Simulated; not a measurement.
# RbY3: a trial structure relaxed

Aim: relax RbY3 from this start, Ni3Sn (D0_19) type (P6_3/mmc, No. 194), and see where it ends.

Computed with an electronic-structure code (DFT PBE, scalar-relativistic, plane waves, PAW, unless a step's input says otherwise).

### 1 The starting structure

The structure is hexagonal, space group P6_3/mmc (No. 194). Conventional cell: a = 7.072 Å, b = 7.072 Å, c = 5.676 Å, α = 90.00°, β = 90.00°, γ = 120.00°. Around Rb (site symmetry -6m2) lie 12 Y at 3.49 to 3.54 Å. Y (site symmetry mm2) has 4 Rb at 3.49 to 3.54 Å and 8 Y at 3.50 to 3.54 Å as nearest neighbours.

As a file:

```cif
data_structure
_symmetry_space_group_name_H-M 'P 1'
_symmetry_Int_Tables_number 1
_cell_length_a 7.0719
_cell_length_b 7.0719
_cell_length_c 5.6763
_cell_angle_alpha 90.000
_cell_angle_beta 90.000
_cell_angle_gamma 120.000
_cell_volume 245.84
loop_
_atom_site_label
_atom_site_type_symbol
_atom_site_fract_x
_atom_site_fract_y
_atom_site_fract_z
_atom_site_occupancy
Rb1 Rb 0.33333 0.66667 0.25000 1
Rb2 Rb 0.66667 0.33333 0.75000 1
Y1 Y 0.83300 0.66600 0.25000 1
Y2 Y 0.16700 0.83300 0.75000 1
Y3 Y 0.33400 0.16700 0.25000 1
Y4 Y 0.16700 0.33400 0.75000 1
Y5 Y 0.83300 0.16700 0.25000 1
Y6 Y 0.66600 0.83300 0.75000 1
```

### 2 A first look at the start

The input, input.yaml:

```yaml
crystal:
  lattice:
    - [7.0718627129, 0.0, 0.0]
    - [-3.5359313565, 6.1244127615, 0.0]
    - [0.0, 0.0, 5.6762609612]
  atoms:
    - { symbol: Rb, position: [0.3333333333, 0.6666666667, 0.25] }
    - { symbol: Rb, position: [0.6666666667, 0.3333333333, 0.75] }
    - { symbol: "Y", position: [0.833, 0.666, 0.25] }
    - { symbol: "Y", position: [0.167, 0.833, 0.75] }
    - { symbol: "Y", position: [0.334, 0.167, 0.25] }
    - { symbol: "Y", position: [0.167, 0.334, 0.75] }
    - { symbol: "Y", position: [0.833, 0.167, 0.25] }
    - { symbol: "Y", position: [0.666, 0.833, 0.75] }
basis:
  ecutwfc: 420
kpoints:
  mp_grid: { grid: [3, 3, 4] }
hamiltonian:
  xc: pbe
scf:
  occupations: { method: gaussian, width: 0.1 }
  lower_state_search: "off"
output:
  forces: true
  stress: true
  eigenvalues: true
```

Run with:

```sh
dft run input.yaml --threads 1 --pin off --max-ram 2560MiB --backend cpu --events-out ev --progress --plain --runs-dir out
```

What it wrote (excerpt; [...] marks lines left out):

```text
[...]
SCF converged after 7 iterations
Free energy (F): -29620.755042 eV
[...]
E sigma→0 (E₀):  -29620.728105 eV
Entropy (-TS):   -0.053873 eV (-6.734 meV/atom)
Fermi energy:    9.862865 eV
[...]
--- Forces (eV/Å), atoms counted from 1 ---
  atom   1  Rb    -0.00000000    -0.00000000     0.00000000
  atom   2  Rb     0.00000000     0.00000000     0.00000000
  atom   3  Y     -0.00000000     0.47241570     0.00000000
  atom   4  Y     -0.40912399     0.23620785     0.00000000
  atom   5  Y     -0.40912399    -0.23620785     0.00000000
  atom   6  Y      0.00000000    -0.47241570     0.00000000
  atom   7  Y      0.40912399    -0.23620785     0.00000000
  atom   8  Y      0.40912399     0.23620785     0.00000000
[...]
--- Stress (GPa, compression-positive) ---
        6.702629      -0.000000       0.000000
       -0.000000       6.702629       0.000000
        0.000000       0.000000       6.583792
  P = ⅓ Tr σ = 6.6630 GPa (66.630 kbar)
--- Band table (eV; the first three rows and the last of 9) ---
[...]
```

Run time: 8.7 s. Hardware: 1 thread of Arm Neoverse V1, shared host; peak memory 0.46 GiB.

Read-out: pressure 6.7 GPa, largest force 0.47 eV/Å, gap on this mesh none (metal). With stress or forces this large, a rough relaxation on a coarse mesh goes ahead of the careful one.

(Continued in part 2 of 3.)
